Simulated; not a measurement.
**MoP3Pt2: one candidate structure**

Aim: relax MoP3Pt2 from this start, MAX phase (312) type (P6_3/mmc, No. 194), and see where it ends.

Method: DFT PBE, scalar-relativistic, plane waves, PAW.

### Step 1. The structure to begin with

It takes space group P6_3/mmc (No. 194, hexagonal). The conventional cell has a = 3.367 Å, b = 3.367 Å, c = 19.410 Å, α = 90.00°, β = 90.00°, γ = 120.00°. Around Mo (site symmetry -6m2) lie 6 P at 2.96 Å and 6 Mo at 3.37 Å. Around P (site symmetry -3m) lie 6 Pt at 2.39 Å. P (site symmetry 3m) has 3 Pt at 2.30 Å and 3 Mo at 2.96 Å in its first shell of neighbours. Pt (site symmetry 3m) has 6 P at 2.30 to 2.39 Å in its first shell of neighbours.

As a file:

```
Mo P Pt
1.0
     3.36666    0.00000    0.00000
    -1.68333    2.91561    0.00000
     0.00000    0.00000   19.41038
Mo P Pt
2 6 4
Direct
  0.00000 0.00000 0.25000
  0.00000 0.00000 0.75000
  0.00000 0.00000 0.50000
  0.00000 0.00000 0.00000
  0.33333 0.66667 0.36500
  0.66667 0.33333 0.86500
  0.66667 0.33333 0.63500
  0.33333 0.66667 0.13500
  0.33333 0.66667 0.92800
  0.66667 0.33333 0.42800
  0.66667 0.33333 0.07200
  0.33333 0.66667 0.57200
```

### Step 2. A first look at the start

The input, input.yaml:

```yaml
crystal:
  lattice:
    - [3.3666597452, 0.0, 0.0]
    - [-1.6833298726, 2.9156128652, 0.0]
    - [0.0, 0.0, 19.410383547]
  atoms:
    - { symbol: Mo, position: [0.0, 0.0, 0.25] }
    - { symbol: Mo, position: [0.0, 0.0, 0.75] }
    - { symbol: P, position: [0.0, 0.0, 0.5] }
    - { symbol: P, position: [0.0, 0.0, 0.0] }
    - { symbol: P, position: [0.3333333333, 0.6666666667, 0.365] }
    - { symbol: P, position: [0.6666666667, 0.3333333333, 0.865] }
    - { symbol: P, position: [0.6666666667, 0.3333333333, 0.635] }
    - { symbol: P, position: [0.3333333333, 0.6666666667, 0.135] }
    - { symbol: Pt, position: [0.3333333333, 0.6666666667, 0.928] }
    - { symbol: Pt, position: [0.6666666667, 0.3333333333, 0.428] }
    - { symbol: Pt, position: [0.6666666667, 0.3333333333, 0.072] }
    - { symbol: Pt, position: [0.3333333333, 0.6666666667, 0.572] }
basis:
  ecutwfc: 420
kpoints:
  mp_grid: { grid: [6, 6, 1] }
hamiltonian:
  xc: pbe
scf:
  occupations: { method: gaussian, width: 0.1 }
  lower_state_search: "off"
output:
  forces: true
  stress: true
  eigenvalues: true
```

Launch:

```
> dft run input.yaml --threads 1 --pin off --max-ram 2560MiB --backend cpu --events-out ev --progress --plain --runs-dir out
```

Output (excerpt; [...] marks lines left out):

```text
Warning: RAYON_NUM_THREADS=1 ignored (pool sized by the plan → 1); use --threads N
[...]
Pseudopotentials: kind: paw
Pseudopotential: Mo, paw, valence charge 14, recommended cutoff 420 eV (normal), Mo.paw
Pseudopotential: P, paw, valence charge 5, recommended cutoff 420 eV (normal), P.paw
Pseudopotential: Pt, paw, valence charge 18, recommended cutoff 420 eV (normal), Pt.paw
Functional definition: PBE
[...]
Crystal: 12 atoms, lattice volume = 190.530 Å³
Basis set: ecut = 420 eV, 3761 PW (Γ), exchange–correlation on 48×48×270 points (8 copies of the dense FFT grid, shifted against one another)
Bands: 78, of which v1, the nominal top of the filled ones, is band 65 counted from 1 (64 counted from 0)
[...]
Entropy (-TS):   -0.035761 eV (-2.980 meV/atom)
Fermi energy:    15.752234 eV
[...]
--- Forces (eV/Å), atoms counted from 1 ---
  atom   1  Mo     0.00000000    -0.00000000     0.00000000
  atom   2  Mo     0.00000000     0.00000000     0.00000000
  atom   3  P      0.00000000    -0.00000000     0.00000000
  atom   4  P     -0.00000000    -0.00000000     0.00000000
  atom   5  P     -0.00000000    -0.00000000    -4.32199889
  atom   6  P      0.00000000     0.00000000    -4.32199889
  atom   7  P      0.00000000     0.00000000     4.32199889
  atom   8  P     -0.00000000    -0.00000000     4.32199889
[...]
--- Stress (GPa, compression-positive) ---
       16.457860      -0.000000      -0.000000
       -0.000000      16.457860      -0.000000
       -0.000000      -0.000000       9.269635
  P = ⅓ Tr σ = 14.0618 GPa (140.618 kbar)
--- Band table (eV; the first three rows and the last of 7) ---
[...]
```

Run time: 6.2 s. Hardware: 1 thread of Arm Neoverse V2, shared host; peak memory 0.47 GiB.

Read-out: pressure 14.1 GPa, largest force 4.32 eV/Å, gap on this mesh none (metal). With stress or forces this large, a rough relaxation on a coarse mesh goes ahead of the careful one.

(Part 1 of 3 ends here.)
